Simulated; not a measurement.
# GaAs (Imm2): scan of the energy under strain, by script

Aim: a scan of the energy under strain, for GaAs (Imm2), run from a script.

Computed with an electronic-structure code, driven from Python. Level of theory: DFT LDA, plane waves, PAW.

## (1) Starting point

It takes space group Imm2 (No. 44, orthorhombic). The conventional cell has a = 4.956 Å, b = 5.263 Å, c = 2.970 Å, α = 90.00°, β = 90.00°, γ = 90.00°. Ga (site symmetry mm2) has 4 As at 2.67 to 2.69 Å and 2 Ga at 2.97 Å as nearest neighbours. Around As (site symmetry mm2) lie 4 Ga at 2.67 to 2.69 Å and 2 As at 2.97 Å.

No structure file is read: the coordinates are typed or built in the script.

## (2) The script

The input, strain_gaas.py:

```python
import warnings

import dft as az
import matplotlib.pyplot as plt
import numpy as np

VECTORS = np.array([
    [-2.47805, 2.631704, 1.484833],
    [2.47805, -2.631704, 1.484833],
    [2.47805, 2.631704, -1.484833],
])
SITES = [
    ("Ga", [0.602063, 0.102063, 0.5]),
    ("As", [0.952416, 0.952416, 0.0]),
]


def make_crystal(cell):
    crystal = az.Crystal(lattice=az.Lattice.of(cell))
    for symbol, position in SITES:
        crystal = crystal.atom(symbol, position)
    return crystal

warnings.simplefilter("ignore", az.DeckWarning)

values = np.linspace(-0.02, 0.02, 7)
energies = []
for d in values:
    strain = np.diag([0, 0, d])
    cell = VECTORS @ (np.eye(3) + strain)
    calculation = (
        make_crystal(cell).calculation()
        .functional("lda")
        .occupations("gaussian", width=0.02)
        .basis(520)
        .kpoints(8, 8, 8)
        .stress()
    )
    summary = calculation.run(threads=1, backend="cpu").report
    energies.append(summary["free_energy_ev"] / len(SITES))
    s = summary["stress_gpa"]
    print(f"d = {d:+.4f}  stress xx yy zz xy (GPa, compression positive): {s[0][0]:8.3f} {s[1][1]:8.3f} {s[2][2]:8.3f} {s[0][1]:8.3f}")
energies = np.array(energies)

for value, e in zip(values, energies):
    print(f"strain {value:7.3f}   E - Emin = {1000 * (e - energies.min()):9.3f} meV/atom")
plt.figure(figsize=(4.5, 3))
plt.plot(values, 1000 * (energies - energies.min()), "o-")
plt.xlabel("strain")
plt.ylabel("meV/atom")
plt.tight_layout()
plt.savefig("strain.png", dpi=100)
curvature = 2 * np.polyfit(values, energies, 3)[1]
volume = abs(np.linalg.det(VECTORS)) / len(SITES)
print(f"d2E/dd2 over the volume: {curvature / volume * 160.21766:.1f} GPa")
```

## (3) The input behind the calls

The package turns the script's settings into the engine's input (first run):

```yaml
crystal:
  lattice:
    - [-2.47805, 2.631704, 1.4551363400000001]
    - [2.47805, -2.631704, 1.4551363400000001]
    - [2.47805, 2.631704, -1.4551363400000001]
  atoms:
    - { symbol: Ga, position: [0.602063, 0.102063, 0.5] }
    - { symbol: As, position: [0.952416, 0.952416, 0.0] }
basis:
  ecutwfc: 520.0
kpoints:
  mp_grid:
    grid: [8, 8, 8]
hamiltonian:
  xc: lda
scf:
  occupations:
    method: gaussian
    width: 0.02
output:
  stress: true
```

## (4) Running it

On the command line:

```bash
$ python strain_gaas.py
```

Log:

```text
d = -0.0200  stress xx yy zz xy (GPa, compression positive):   -4.440   -6.004   -3.534    0.000
d = -0.0133  stress xx yy zz xy (GPa, compression positive):   -4.450   -6.282   -4.280    0.000
d = -0.0067  stress xx yy zz xy (GPa, compression positive):   -4.668   -6.374   -5.053    0.000
d = +0.0000  stress xx yy zz xy (GPa, compression positive):   -5.011   -6.472   -5.703    0.000
d = +0.0067  stress xx yy zz xy (GPa, compression positive):   -5.221   -6.487   -6.432    0.000
d = +0.0133  stress xx yy zz xy (GPa, compression positive):   -5.414   -6.472   -7.126    0.000
d = +0.0200  stress xx yy zz xy (GPa, compression positive):   -5.632   -6.454   -7.740    0.000
strain  -0.020   E - Emin =     0.000 meV/atom
strain  -0.013   E - Emin =     3.179 meV/atom
strain  -0.007   E - Emin =     6.945 meV/atom
strain   0.000   E - Emin =    11.278 meV/atom
strain   0.007   E - Emin =    16.164 meV/atom
strain   0.013   E - Emin =    21.632 meV/atom
strain   0.020   E - Emin =    27.627 meV/atom
d2E/dd2 over the volume: 105.0 GPa
```

It took 37 s on 1 thread of AMD EPYC 7B13 (Zen 3), shared host; peak memory 0.52 GiB.

## (5) What changed from run to run

The engine's inputs for some of the other runs:

Run 2, against run 1:

```diff
@@ -3,3 +3,3 @@
-    - [-2.47805, 2.631704, 1.4551363400000001]
-    - [2.47805, -2.631704, 1.4551363400000001]
-    - [2.47805, 2.631704, -1.4551363400000001]
+    - [-2.47805, 2.631704, 1.4650352266666669]
+    - [2.47805, -2.631704, 1.4650352266666669]
+    - [2.47805, 2.631704, -1.4650352266666669]
```

Run 3, against run 1:

```diff
@@ -3,3 +3,3 @@
-    - [-2.47805, 2.631704, 1.4551363400000001]
-    - [2.47805, -2.631704, 1.4551363400000001]
-    - [2.47805, 2.631704, -1.4551363400000001]
+    - [-2.47805, 2.631704, 1.4749341133333334]
+    - [2.47805, -2.631704, 1.4749341133333334]
+    - [2.47805, 2.631704, -1.4749341133333334]
```

Run 5, against run 1:

```diff
@@ -3,3 +3,3 @@
-    - [-2.47805, 2.631704, 1.4551363400000001]
-    - [2.47805, -2.631704, 1.4551363400000001]
-    - [2.47805, 2.631704, -1.4551363400000001]
+    - [-2.47805, 2.631704, 1.4947318866666666]
+    - [2.47805, -2.631704, 1.4947318866666666]
+    - [2.47805, 2.631704, -1.4947318866666666]
```

## (6) The runs side by side

From the records of these 7 runs:

```tsv
run	strain	energy from run 1 (meV/atom)	pressure (GPa)	SCF cycles	CPU time (s)
1	-0.020	0.00	-4.66	6	4.8
2	-0.013	3.18	-5.00	6	4.8
3	-0.007	6.94	-5.36	7	5.2
4	0.000	11.28	-5.73	6	4.8
5	0.007	16.16	-6.05	6	5
6	0.013	21.63	-6.34	6	5.2
7	0.020	27.63	-6.61	6	5.2
```

Energies are free energies F = E - TS of the smeared occupations. 

## (7) Outcome

| quantity | value |
| --- | --- |
| curvature under the strain | 105.0 GPa |
| runs compared | 7 |
| range of energy | 27.63 meV/atom |
| lowest point, strain | -0.020 |

What this shows: Against the unstrained cell the energy per atom changes by -11.28 meV at one end of the scan and +16.35 meV at the other, and its second derivative over the volume is 105.0 GPa. The minimum lies outside the range, as the cell stands under stress. Reading the output:
- For a metal this k-point mesh is coarse: on a finer one energies can move by several to tens of meV an atom and pressures by half a GPa or more, differences at one mesh by less.
- The curvature belongs to this strain pattern and to the cell's stress; it equals a single elastic constant only for simple patterns.
- In a metal a curvature from energy changes of a few meV or less hangs on mesh and smearing, in size and even in sign.
- At these settings the cell as given stands under about -6 GPa, so it isn't at this functional's equilibrium volume.
- The structure comes from a database of computed cells and needn't be a stable or known phase.
- The ions keep their fractional positions (clamped ions).
